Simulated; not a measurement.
A first try at energies of removing a hydrogen of CH₅B₂FO, SMILES CBOBF, using the program, Python API.

Contents of `ch5b2fo.xyz`:
```text
10

C    -1.48410    0.29150    0.20670
B    -0.27050   -0.72820    0.08890
O     0.70570   -0.59950   -0.99490
B     1.80680    0.19130   -0.44320
F     2.94310   -0.46930    0.15800
H    -1.41350    1.05740   -0.59330
H    -1.45080    0.79060    1.19680
H    -2.44100   -0.26030    0.10380
H    -0.20250   -1.64120    0.83750
H     1.80670    1.36780   -0.56030
```

`bde_ch5b2fo.py`:
```python
# -*- coding: utf-8 -*-
"""X-H bond energies of CH5B2FO without relaxation."""

import logging
import sys

import dft as az

logging.basicConfig(stream=sys.stdout, format="%(name)s: %(message)s")
logger = logging.getLogger("ch5b2fo")
logger.setLevel(logging.INFO)


def energy(molecule, charge=0, unpaired=0):
    calc = molecule.calculation().basis(gaussian="def2-SVPD").correlation("mp2")
    if charge:
        calc = calc.charge(charge)
    if unpaired:
        calc = calc.spin("collinear", total=unpaired)
    return calc.run(threads=1).report["free_energy_ev"]

def without(molecule, index):
    rest = az.Crystal.molecule()
    for i, site in enumerate(molecule.cartesian_sites):
        if i != index:
            rest = rest.atom(site.symbol, site.position_ang)
    return rest

ch5b2fo = az.Crystal.molecule_from_extxyz("ch5b2fo.xyz")

whole = energy(ch5b2fo, 0)
hydrogen = energy(az.Crystal.molecule().atom("si2", (0, 0, 0)), 0, 1)
logger.info(f"E(molecule) = {whole:.5f} eV, E(H) = {hydrogen:.5f} eV")
for index in [7, 8, 9]:
    radical = energy(without(ch5b2fo, index), 0, 1)
    logger.info(f"H{index}: homolysis {23.060548 * (radical + hydrogen - whole):.1f} kcal/mol")
```

```console
$ python bde_ch5b2fo.py
Traceback (most recent call last):
  File "bde_ch5b2fo.py", line 32, in <module>
    hydrogen = energy(az.Crystal.molecule().atom("si2", (0, 0, 0)), 0, 1)
                      ~~~~~~~~~~~~~~~~~~~~~~~~~~^^^^^^^^^^^^^^^^^^
  ...
dft.errors.InputError: .atom('si2', …): `si2` is not an element symbol (H … Og, case-exact)
```
(Library frames cut from the traceback.)

What is wrong, and how is it mended?

The fault: the element symbol isn't valid. Mended:

```diff
--- before
+++ after
@@ -31,3 +31,3 @@
 whole = energy(ch5b2fo, 0)
-hydrogen = energy(az.Crystal.molecule().atom("si2", (0, 0, 0)), 0, 1)
+hydrogen = energy(az.Crystal.molecule().atom("H", (0, 0, 0)), 0, 1)
 logger.info(f"E(molecule) = {whole:.5f} eV, E(H) = {hydrogen:.5f} eV")
```

The mended script runs so:

Running `python bde_ch5b2fo.py` prints:
```text
ch5b2fo: E(molecule) = -7213.08195 eV, E(H) = -13.58606 eV
ch5b2fo: H7: homolysis 111.5 kcal/mol
ch5b2fo: H8: homolysis 103.2 kcal/mol
ch5b2fo: H9: homolysis 106.0 kcal/mol
```

Total energies depend on the basis set; only differences at equal settings carry meaning. The geometry is a force-field or estimated start, not a minimum of this method, and the basis set is short of its limit. All parts are taken at fixed geometry, without zero-point energy. Timing: 15 s on 1 thread of Arm Neoverse V2, with other jobs on the host, peak memory 0.39 GiB.
